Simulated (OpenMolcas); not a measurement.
# A workflow on C2H2AlCl (SMILES Cl[C]1=[CH][AlH]1)

Aim: a series of 11 runs (UHF/ANO-S-VDZP, CASSCF(2,2)/ANO-S-VDZP, CASPT2[IPEA 0.1](2,2)/ANO-S-VDZP, RASSCF(2,2)/ANO-S-VDZP, MC-PDFT[ftPBE](1,2)/ANO-S-VDZP, MC-PDFT[tPBE](2,2)/ANO-S-VDZP, CASPT2(2,2)/ANO-S-VDZP, MC-PDFT[tLSDA](2,2)/ANO-S-VDZP, and more) of C2H2AlCl. 

The results are computed with OpenMolcas 26.06.

1 further run of the same task is left out (it didn't finish).

### Step 1. The molecule

C2H2AlCl: 6 atoms, total charge 0, spin state singlet. SMILES: `Cl[C]1=[CH][AlH]1`. The shape comes from GFN2-xTB, which is rough for such elements, and wasn't checked as a minimum.

Bond lengths: Cl1–C2 1.739 Å, C2–C3 1.387 Å, C2–Al4 1.950 Å, C3–Al4 1.932 Å, C3–H5 1.086 Å, Al4–H6 1.558 Å. Angles: Cl1–C2–C3 122.2°, Cl1–C2–Al4 169.4°, C3–C2–Al4 68.4°, C2–C3–Al4 69.7°, C2–Al4–C3 41.9°, C2–C3–H5 126.9°, Al4–C3–H5 163.4°, C2–Al4–H6 157.7°, C3–Al4–H6 160.4°.

### Step 2. A single-point energy at UHF/ANO-S-VDZP (RICD fitting, scramble 0.25) (run 1)

step1.input reads:

```
>>> EXPORT MOLCAS_PRINT=2

&GATEWAY
 Coord
 6
 bohr
 Cl    -0.99165268    -4.62383857     0.24668485
 C     -0.69010908    -1.35939339     0.01719651
 C      1.61622606    -0.14720967     0.30303648
 Al    -1.01527426     2.28876069    -0.38760173
 H      3.42979622    -1.02648033     0.69196102
 H     -2.34898626     4.86818016    -0.87129602
 Basis = ANO-S-VDZP
 Group = NoSym
 RICD

&SEWARD

&SCF
 UHF
 Scramble = 0.25
 PrOrbitals = 1 1
```

Started as:

```bash
$ export MOLCAS_MEM=1860
$ pymolcas step1.input > step1.log
```

Log, cut to the lines that bear on the results:

```text
--- Start Module: gateway ---
[...]
--- Stop Module: gateway /rc=_RC_ALL_IS_WELL_ ---
--- Start Module: seward ---
[...]
      Basis functions           74
--- Stop Module: seward /rc=_RC_ALL_IS_WELL_ ---
[...]
--- Start Module: scf ---
[...]
       Convergence after  16 Iterations
[...]
::    Total SCF energy                               -778.2547917636
[...]
      Total spin, S                                     0.0000000153
[...]
      Total electronic charge=   44.000000
      Total            charge=   -0.000000
[...]
      Dipole Moment (debye):
      Origin of the operator (angstrom)=   -0.3000   -0.6867    0.0110
                   X= -1.5992E-01               Y=  3.4594E+00               Z= -3.5681E-01           Total=  3.4814E+00
      Quadrupole Moment (debye*angstrom):
[...]
--- Stop Module: scf /rc=_RC_ALL_IS_WELL_ ---
[...]
```

Wall time 5.1 s (1 thread of Arm Neoverse V2, shared host); peak memory 0.078 GiB.

### Step 3. The excited states at CASSCF(2,2)/ANO-S-VDZP (RICD fitting, 3 states averaged) (run 2)

step2.inp reads:

```
* C2H2AlCl CASSCF

&GATEWAY
  Coord
  6
  bohr
  Cl    -0.99165268    -4.62383857     0.24668485
  C     -0.69010908    -1.35939339     0.01719651
  C      1.61622606    -0.14720967     0.30303648
  Al    -1.01527426     2.28876069    -0.38760173
  H      3.42979622    -1.02648033     0.69196102
  H     -2.34898626     4.86818016    -0.87129602
  Basis=ANO-S-VDZP
  Group=NoSym
  RICD

&SEWARD

&RASSCF
  FileOrb=$CurrDir/step1.UnaOrb
  Spin=1
  Nactel=2 0 0
  Inactive=21
  Ras2=2
  CIRoot=3 3 1
  OrbListing=NoCore
```

Started as:

```bash
$ export MOLCAS_MEM=1860
$ pymolcas step2.inp > step2.log
```

Log, cut to the lines that bear on the results:

```text
--- Start Module: gateway ---
[...]
--- Stop Module: gateway /rc=_RC_ALL_IS_WELL_ ---
--- Start Module: seward ---
[...]
      Basis functions           74
--- Stop Module: seward /rc=_RC_ALL_IS_WELL_ ---
[...]
--- Start Module: rasscf ---
[...]
      Number of active orbitals                  2
[...]
      Spin quantum number                      0.0
[...]
      Active orbitals                            2
[...]
      Number of CSFs                             3
[...]
      Number of root(s) required                 3
[...]
      Convergence after 54 iterations
[...]
      printout of CI-coefficients larger than  0.05 for root  1
      energy=    -778.248776
      conf/sym  11     Coeff  Weight
             1  20   0.47634 0.22690
             2  ud  -0.72852 0.53074
             3  02   0.49230 0.24236
[...]
      Natural orbitals and occupation numbers for root  1
      sym 1:   0.001907   1.998093
      Natural orbitals and occupation numbers for root  2
      sym 1:   1.004781   0.995219
      Natural orbitals and occupation numbers for root  3
      sym 1:   1.998093   0.001907
      ************************************************************************************************************************
      *                                                    Final results                                                     *
[...]
::    RASSCF root number  1 Total energy:   -778.24877612
::    RASSCF root number  2 Total energy:   -778.04267076
::    RASSCF root number  3 Total energy:   -777.79443343
[...]
      Total electronic charge=   44.000000
      Total            charge=   -0.000000
[...]
      Dipole Moment (debye):
      Origin of the operator (angstrom)=   -0.3000   -0.6867    0.0110
                   X= -2.1282E+00               Y= -4.5240E-01               Z= -4.2287E-01           Total=  2.2165E+00
      Quadrupole Moment (debye*angstrom):
[...]
--- Stop Module: rasscf /rc=_RC_ALL_IS_WELL_ ---
[...]
```

Wall time 9.6 s (1 thread of Arm Neoverse V2, shared host); peak memory 0.08 GiB.

The roots found:

| excited state | energy (eV) |
| --- | --- |
| 1 | 5.608 |
| 2 | 12.363 |

Runs 3 to 6 aren't shown in full; the table further down has their settings and results.

### Step 4. Energy and forces at CASSCF(2,2)/ANO-S-VDZP (RICD fitting, root 3, 3 states averaged) (run 7)

step7.inp reads:

```
&GATEWAY
Coord
6
bohr
Cl    -0.99165268    -4.62383857     0.24668485
C     -0.69010908    -1.35939339     0.01719651
C      1.61622606    -0.14720967     0.30303648
Al    -1.01527426     2.28876069    -0.38760173
H      3.42979622    -1.02648033     0.69196102
H     -2.34898626     4.86818016    -0.87129602
Basis
ANO-S-VDZP
Group
NoSym
RICD
&SEWARD
&RASSCF
FileOrb
$CurrDir/step2.RasOrb
Spin
1
Nactel
2 0 0
Inactive
21
Ras2
2
CIRoot
3 3 1
RlxRoot
3
OrbListing
NoCore
&ALASKA
```

Started as:

```bash
$ export MOLCAS_MEM=1860
$ pymolcas step7.inp > step7.log
```

Log, cut to the lines that bear on the results:

```text
--- Start Module: gateway ---
[...]
--- Stop Module: gateway /rc=_RC_ALL_IS_WELL_ ---
[...]
      Basis functions           74
[...]
      Number of active orbitals                  2
[...]
      Spin quantum number                      0.0
[...]
      Active orbitals                            2
[...]
      Number of CSFs                             3
[...]
      Number of root(s) required                 3
[...]
      Convergence after  4 iterations
[...]
      printout of CI-coefficients larger than  0.05 for root  1
      energy=    -778.248776
      conf/sym  11     Coeff  Weight
             1  20   0.08805 0.00775
             2  ud  -0.46562 0.21680
             3  02   0.88059 0.77544
[...]
      Natural orbitals and occupation numbers for root  1
      sym 1:   0.001907   1.998093
      Natural orbitals and occupation numbers for root  2
      sym 1:   1.004779   0.995221
      Natural orbitals and occupation numbers for root  3
      sym 1:   1.998093   0.001907
      ************************************************************************************************************************
      *                                                    Final results                                                     *
[...]
::    RASSCF root number  1 Total energy:   -778.24877607
::    RASSCF root number  2 Total energy:   -778.04267081
::    RASSCF root number  3 Total energy:   -777.79443343
[...]
      Total electronic charge=   44.000000
      Total            charge=   -0.000000
[...]
--- Start Module: mclr ---
[...]
      Dipole Moment (debye):
      Origin of the operator (angstrom)=   -0.3000   -0.6867    0.0110
                   X= -2.2171E+00               Y=  1.4473E+00               Z= -6.2591E-01           Total=  2.7206E+00
      Quadrupole Moment (debye*angstrom):
[...]
--- Stop Module: mclr /rc=_RC_ALL_IS_WELL_ ---
--- Start Module: alaska ---
[...]
--- Stop Module: alaska /rc=_RC_ALL_IS_WELL_ ---
[...]
```

Run time: 8.4 s. Hardware: 1 thread of Arm Neoverse V2, shared host; peak memory 0.08 GiB.

The roots found:

| excited state | energy (eV) |
| --- | --- |
| 1 | 5.608 |
| 2 | 12.363 |

Runs 8 to 10 aren't shown in full; the table further down has their settings and results.

(Part 1 of 2 ends here.)
